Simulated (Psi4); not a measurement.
# BeN2H4 (Be(NH2)2): EDF2/def2-TZVP

What is the energy change on altering one bond length of BeN2H4 (Be(NH2)2) at EDF2/def2-TZVP? 

The results are computed with Psi4 1.11.

**1. Starting point**

The species is BeN2H4 (7 atoms), meant as a singlet with charge 0. SMILES: `[NH2][Be][NH2]`. Geometry: a GFN2-xTB relaxation, a rough one for these elements and not checked as a minimum.

Bond lengths: Be1–N2 1.516 Å, Be1–N5 1.516 Å, N2–H3 1.006 Å, N2–H4 1.006 Å, N5–H6 1.006 Å, N5–H7 1.006 Å. Angles: N2–Be1–N5 179.4°, Be1–N2–H3 126.9°, Be1–N2–H4 127.1°, Be1–N5–H6 127.3°, Be1–N5–H7 126.7°, H3–N2–H4 106.1°, H6–N5–H7 106.0°.

**2. The polarisability at EDF2/def2-TZVP**

The input, job.in:

```
memory 1600 MB

molecule {
  Be     0.01836814    -0.00548021     0.00001890
  N      0.00548021    -0.02789236     2.86514606
  H      0.13082574     1.47793590     4.01774671
  H     -0.14592465    -1.54600384     3.99786679
  N      0.00483770     0.02549241    -2.86493819
  H      1.50558260    -0.09259658    -4.02477649
  H     -1.51916973     0.16856357    -3.99106378
  units bohr
}

set {
  basis def2-TZVP
  scf_type pk
}

result, w = properties("edf2", properties=['dipole_polarizabilities'], return_wfn=True)
```

The run is started by

```bash
psi4 -i job.in -o job.out -n 1
```

job.out:

```text
[...]
  Running in c1 symmetry.
[...]
  Nuclear repulsion =   51.681835528629549
[...]
  Multiplicity = 1
[...]
  Nalpha       = 11
  Nbeta        = 11
[...]
    Number of basis functions: 105
[...]
   @RKS iter   1:  -125.93245938426112   -9.54541e-02   1.31271e-02 DIIS/ADIIS
[...]
   @RKS iter   7:  -126.69557198249123   -3.32256e-08   8.88829e-07 DIIS
[...]
    Orbital Energies [Eh]
    ---------------------
    Doubly Occupied:
       1A    -14.215487     2A    -14.215428     3A     -3.953877
       4A     -0.799442     5A     -0.798578     6A     -0.447703
       7A     -0.447657     8A     -0.395089     9A     -0.389948
      10A     -0.240095    11A     -0.239931
[...]
  @RKS Final Energy:  -126.69557198249123
   => Energetics <=
    Nuclear Repulsion Energy =             51.6818355286295485
    One-Electron Energy =                -273.6652196156646824
    Two-Electron Energy =                 110.5255061227152851
    DFT Exchange-Correlation Energy =     -15.2376940181713980
    Empirical Dispersion Energy =           0.0000000000000000
    VV10 Nonlocal Energy =                  0.0000000000000000
    Total Energy =                       -126.6955719824912308
[...]
 Multipole Moments:
 ------------------------------------------------------------------------------------
     Multipole            Electronic (a.u.)      Nuclear  (a.u.)        Total (a.u.)
 ------------------------------------------------------------------------------------
 L = 1.  Multiply by 2.5417464519 to convert [e a0] to [Debye]
 Dipole X            :          0.0302835           -0.0336447           -0.0033612
 Dipole Y            :         -0.0092107            0.0093923            0.0001816
 Dipole Z            :          0.0000636           -0.0002249           -0.0001613
 Magnitude           :                                                    0.0033700
[...]
```

It took 32 s on 1 thread of AMD EPYC 7R43 (Zen 3), shared host; peak memory 0.61 GiB.

**3. The distorted shape, same level**

The input, calc.inp:

```
memory 1600 MB

molecule {
  0 1
  Be     0.816178    -0.078609     0.595921
  N      0.809358    -0.090469     2.112081
  H      0.875688     0.706381     2.722011
  H      0.729238    -0.893819     2.711491
  N      0.809018    -0.062219    -0.920149
  H      1.603178    -0.124709    -1.533909
  H     -0.803910     0.089200    -2.111980
}

set {
  basis def2-TZVP
  scf_type pk
}

energy_value, wavefunction = properties("edf2", properties=['dipole_polarizabilities'], return_wfn=True)
print_variables()
```

The run is started by

```bash
psi4 -i calc.inp -o calc.out -n 1
```

calc.out:

```text
[...]
  Running in c1 symmetry.
[...]
  Nuclear repulsion =   49.245239826543923
[...]
  Multiplicity = 1
[...]
  Nalpha       = 11
  Nbeta        = 11
[...]
    Number of basis functions: 105
[...]
   @RKS iter   1:  -125.47812725551738    1.20600e-01   1.40487e-02 ADIIS/DIIS
[...]
   @RKS iter  11:  -126.52177918477366   -5.85180e-09   3.55285e-07 DIIS
[...]
    Orbital Energies [Eh]
    ---------------------
    Doubly Occupied:
       1A    -14.261135     2A    -14.223033     3A     -3.963588
       4A     -0.805438     5A     -0.760463     6A     -0.453660
       7A     -0.413555     8A     -0.398471     9A     -0.312650
      10A     -0.245208    11A     -0.239582
[...]
  @RKS Final Energy:  -126.52177918477366
   => Energetics <=
    Nuclear Repulsion Energy =             49.2452398265439228
    One-Electron Energy =                -268.6953969964677071
    Two-Electron Energy =                 107.9920072707523246
    DFT Exchange-Correlation Energy =     -15.0636292856022109
    Empirical Dispersion Energy =           0.0000000000000000
    VV10 Nonlocal Energy =                  0.0000000000000000
    Total Energy =                       -126.5217791847736635
[...]
 Multipole Moments:
 ------------------------------------------------------------------------------------
     Multipole            Electronic (a.u.)      Nuclear  (a.u.)        Total (a.u.)
 ------------------------------------------------------------------------------------
 L = 1.  Multiply by 2.5417464519 to convert [e a0] to [Debye]
 Dipole X            :          0.7763599           -0.7344791            0.0418809
 Dipole Y            :         -0.0801637            0.0751855           -0.0049782
 Dipole Z            :          0.6556584           -0.5180881            0.1375703
 Magnitude           :                                                    0.1438901
[...]
```

It took 35 s on 1 thread of AMD EPYC 7R43 (Zen 3), shared host; peak memory 0.61 GiB.

**4. What came out**

Level: EDF2/def2-TZVP.

| quantity | value |
| --- | --- |
| first shape: total energy | -126.69557 Eh |
| first shape: dipole moment | 0.01 D |
| first shape: HOMO energy | -6.53 eV |
| first shape: LUMO energy | -0.33 eV |
| first shape: HOMO–LUMO gap | 6.20 eV |
| first shape: mean static polarisability | 31.3 bohr³ |
| distorted shape: total energy | -126.52178 Eh |
| distorted shape: dipole moment | 0.37 D |
| distorted shape: HOMO energy | -6.52 eV |
| distorted shape: LUMO energy | -3.85 eV |
| distorted shape: HOMO–LUMO gap | 2.67 eV |
| distorted shape: mean static polarisability | 46.9 bohr³ |
| energy change with the N5–H7 bond stretched from 1.006 to 2.011 Å | 4.729 eV |

One bond (distorted shape) is far stretched, which a spin-restricted single reference describes badly; a broken-symmetry solution may lie lower. With the N5–H7 bond stretched from 1.006 to 2.011 Å the energy rises by 4.73 eV (456 kJ/mol). The first shape isn't relaxed at this level, so the change isn't measured from a minimum. A restricted reference can't describe the breaking bond well at this length.
